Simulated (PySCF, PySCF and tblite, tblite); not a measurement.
# ethyl trifluoroacetate (C₄H₅F₃O₂): a path driven as rotation about a bond, and NMR exchange, part 2 of 2

PySCF and tblite. Atoms count from 0. Earlier steps stand in the parts before.

### Step 9. Shieldings, end: revPBE/pcSseg-1 in tetrahydrofuran

Job settings and geometry (Å):

```
{"job": {"kind": "nmr", "xc": "revPBE", "basis": "pcSseg-1", "solvent": "tetrahydrofuran", "pop": false}, "charge": 0, "multiplicity": 1}
C     -1.736517    -0.025872    -0.754379
C     -0.957033    -0.545859     0.444867
O     -0.280202     0.530409     1.109373
C      0.957052     0.905588     0.902400
O      1.438931     1.868415     1.417064
C      1.861369     0.020856    -0.034156
F      1.365825    -0.110296    -1.276556
F      3.066796     0.562892    -0.146110
F      2.023399    -1.222899     0.451848
H     -2.392117     0.784111    -0.446540
H     -2.337532    -0.831751    -1.164774
H     -1.065874     0.338362    -1.528062
H     -0.269569    -1.341869     0.154035
H     -1.641693    -0.933187     1.203521
```

The log of the run:

```text
coarse grid: 12880 points
cycle   1  E = -604.7524521649  dE =  1.460e+00  |g| = 1.315e+00  |ddm| = 3.313e+00
cycle   2  E = -603.2392552051  dE =  1.513e+00  |g| = 3.164e+00  |ddm| = 2.989e+00
cycle   3  E = -604.9980450014  dE = -1.759e+00  |g| = 5.281e-01  |ddm| = 2.505e+00
cycle   4  E = -605.0375047377  dE = -3.946e-02  |g| = 2.961e-01  |ddm| = 5.213e-01
cycle   5  E = -605.0522698489  dE = -1.477e-02  |g| = 7.631e-02  |ddm| = 2.073e-01
cycle   6  E = -605.0533912739  dE = -1.121e-03  |g| = 1.974e-02  |ddm| = 5.663e-02
cycle   7  E = -605.0534616585  dE = -7.038e-05  |g| = 6.388e-03  |ddm| = 1.490e-02
cycle   8  E = -605.0534685111  dE = -6.853e-06  |g| = 1.905e-03  |ddm| = 4.628e-03
final grid: 128920 points
cycle   9  E = -605.1821776194  dE = -4.022e-05  |g| = 2.235e-02  |ddm| = 4.035e-02
cycle  10  E = -605.1818462065  dE =  3.314e-04  |g| = 4.767e-02  |ddm| = 4.249e-02
cycle  11  E = -605.1822605982  dE = -4.144e-04  |g| = 7.848e-03  |ddm| = 3.100e-02
cycle  12  E = -605.1822720121  dE = -1.141e-05  |g| = 1.364e-03  |ddm| = 5.063e-03
cycle  13  E = -605.1822723179  dE = -3.058e-07  |g| = 4.391e-04  |ddm| = 1.131e-03
cycle  14  E = -605.1822723620  dE = -4.407e-08  |g| = 5.422e-05  |ddm| = 3.650e-04
cycle  15  E = -605.1822723625  dE = -5.357e-10  |g| = 2.212e-05  |ddm| = 5.249e-05
converged SCF energy = -605.1822723625

GIAO shielding tensors (ppm)
atom      isotropic    diamagn.    paramagn.     s11        s22        s33       span
  0 C      163.534     248.395     -84.860    146.587    161.408    182.608     36.021
  1 C      111.394     247.796    -136.402     73.191     99.408    161.582     88.391
  2 O      109.036     399.728    -290.692    -69.470    163.163    233.414    302.884
  3 C       25.505     248.700    -223.195    -60.479     57.018     79.975    140.454
  4 O      -78.418     397.146    -475.564   -324.039   -204.250    293.034    617.073
  5 C       54.830     246.294    -191.465     36.606     51.328     76.554     39.948
  6 F      237.388     477.390    -240.003    157.091    232.953    322.119    165.028
  7 F      245.175     466.923    -221.748    176.488    237.511    321.526    145.038
  8 F      236.967     474.634    -237.667    152.940    230.194    327.767    174.827
  9 H       30.116      29.452       0.664     26.590     28.093     35.663      9.073
 10 H       30.456      28.710       1.746     26.935     27.173     37.261     10.325
 11 H       30.122      31.509      -1.387     25.414     30.933     34.020      8.606
 12 H       26.589      32.275      -5.687     22.763     28.103     28.900      6.137
 13 H       27.051      29.238      -2.187     22.641     26.728     31.783      9.142
```

Wall time 18 s (1 thread of Intel Xeon Platinum 8488C, shared host); peak memory 0.72 GiB.

In short: HOMO -7.06 eV, LUMO -1.78 eV; dipole 4.62 D.

### Step 10. Barriers, rates and exchange

Job settings and geometry (Å):

```
{"job": {"smiles": "CCOC(=O)C(F)(F)F", "charge": 0, "mult": 1, "motion": "rotation", "what": "ester", "atoms": [3, 2], "drives": [{"terms": [["t", [4, 3, 2, 1], 0.5], ["t", [5, 3, 2, 1], 0.5]], "by": 180, "n": 12}], "study": "path", "level": {"kind": "nmr", "xc": "revPBE", "basis": "pcSseg-1", "solvent": "tetrahydrofuran"}, "fields": [90, 600, 700], "first": 3, "seed": 331, "kind": "path"}, "charge": 0, "multiplicity": 1}
C     -1.985798    -0.133319    -0.635612
C     -1.161610    -0.652946     0.530788
O      0.243968    -0.618412     0.221240
C      0.879065     0.510325     0.423688
O      0.450594     1.533941     0.865225
C      2.367693     0.330772    -0.007554
F      2.457619     0.075340    -1.318900
F      3.086334     1.421764     0.241656
F      2.942168    -0.691276     0.636779
H     -1.769272     0.917336    -0.812444
H     -3.041638    -0.239023    -0.405231
H     -1.760757    -0.698094    -1.536702
H     -1.372017    -1.704343     0.731363
H     -1.337027    -0.052537     1.428198
```

The log of the run:

```text
stationary points (kcal/mol above the start)
  n  kind          group   xTB      DFT    lowest mode
  0  minimum      C1       0.00     0.00      22.3
  1  saddle       C1      15.17    13.80    -120.1
  2  minimum      C1       6.27     6.29      69.6

GFN2-xTB energies: T/K, barrier G, reaction G (kcal/mol), k forward, k back (1/s)
 150.00    14.90     6.60   6.03e-10       2.46
 200.00    15.04     6.67   0.000154   2.98e+03
 250.00    15.18     6.73       0.28   2.14e+05
 298.15    15.32     6.78       36.4    3.4e+06
 350.00    15.49     6.83   1.56e+03   2.87e+07
 400.00    15.65     6.87   2.36e+04   1.33e+08
 500.00    15.98     6.92   1.08e+06   1.15e+09

revPBE/pcSseg-1 + D3(BJ), IEF-PCM tetrahydrofuran energies: T/K, barrier G, reaction G (kcal/mol), k forward, k back (1/s)
 150.00    13.53     6.62   5.99e-08        263
 200.00    13.67     6.69    0.00485   9.92e+04
 250.00    13.81     6.75       4.41   3.53e+06
 298.15    13.95     6.80        368   3.57e+07
 350.00    14.11     6.85   1.12e+04   2.12e+08
 400.00    14.28     6.89   1.32e+05   7.67e+08
 500.00    14.61     6.95   4.28e+06   4.65e+09
```

Barriers by level (kcal/mol; entropies in cal/(mol K)). Zero-point and thermal terms come from xTB in every row. ΔG‡ leaves symmetry out; the rate counts one path; effective ΔG‡, where given, is the barrier that would give that rate by Eyring's equation alone:

```csv
level,ΔE‡,with zero-point,ΔH‡,ΔS‡,ΔG‡ (298 K),ΔE of reaction,k at 298 K (1/s),effective ΔG‡
GFN2-xTB,15.17,14.62,14.18,-3.8,15.32,6.27,36,15.32
"revPBE/pcSseg-1 + D3(BJ), IEF-PCM tetrahydrofuran",13.80,13.25,12.81,-3.8,13.95,6.29,3.7e+02,13.95
```

Sites that the driver pairs across this motion, and where their lines would merge (no couplings; faster rotations or exchange between molecules can average them sooner):

```csv
nucleus,sites: shielding (ppm),proton frequency (MHz),spread (Hz),coalescence (K),lines at 298 K
¹⁹F,"F6, F7, F8: 246.7; F6, F7, F8 (end): 239.8",700,4512,not given,–
¹⁷O,O4: -61.2; O4 (end): -78.4,700,1633,not given,–
¹³C,C1: 114.7; C1 (end): 111.4,700,576,not given,–
¹H,H12: 27.37; H12 (end): 26.59,700,546,not given,–
¹³C,C0: 166.5; C0 (end): 163.5,700,523,not given,–
¹³C,C3: 22.6; C3 (end): 25.5,700,519,not given,–
¹H,H13: 26.55; H13 (end): 27.05,700,352,not given,–
¹⁷O,O2: 105.5; O2 (end): 109.0,700,335,not given,–
```

A dash: the driver gave no coalescence for this row (it judged the minor form too scarce).

Rows that set an atom against itself at the end compare its shielding in the two forms.

Lines of quadrupolar nuclei are broad, so their coalescence could hardly be seen.

### Step 11. Results

The summary covers parts 1 to 2.

```
                                                   quantity                               value
barrier (revPBE/pcSseg-1 + D3(BJ), IEF-PCM tetrahydrofuran)  ΔE‡ 13.8, ΔG‡(298 K) 13.9 kcal/mol
                                         barrier (GFN2-xTB)                   ΔE‡ 15.2 kcal/mol
                                              rate at 298 K                         3.7e+02 s⁻¹
                                            end of the path         6.3 kcal/mol from the start
                    stages that failed or stayed incomplete                                   1
```

In words: DFT puts the top 13.8 kcal/mol above the start (xTB: 15.2); the rate from the DFT barrier is 3.7e+02 s⁻¹ at 298 K. An error of 1.4 kcal/mol changes that rate tenfold. It was not proven that each saddle links the two ends.
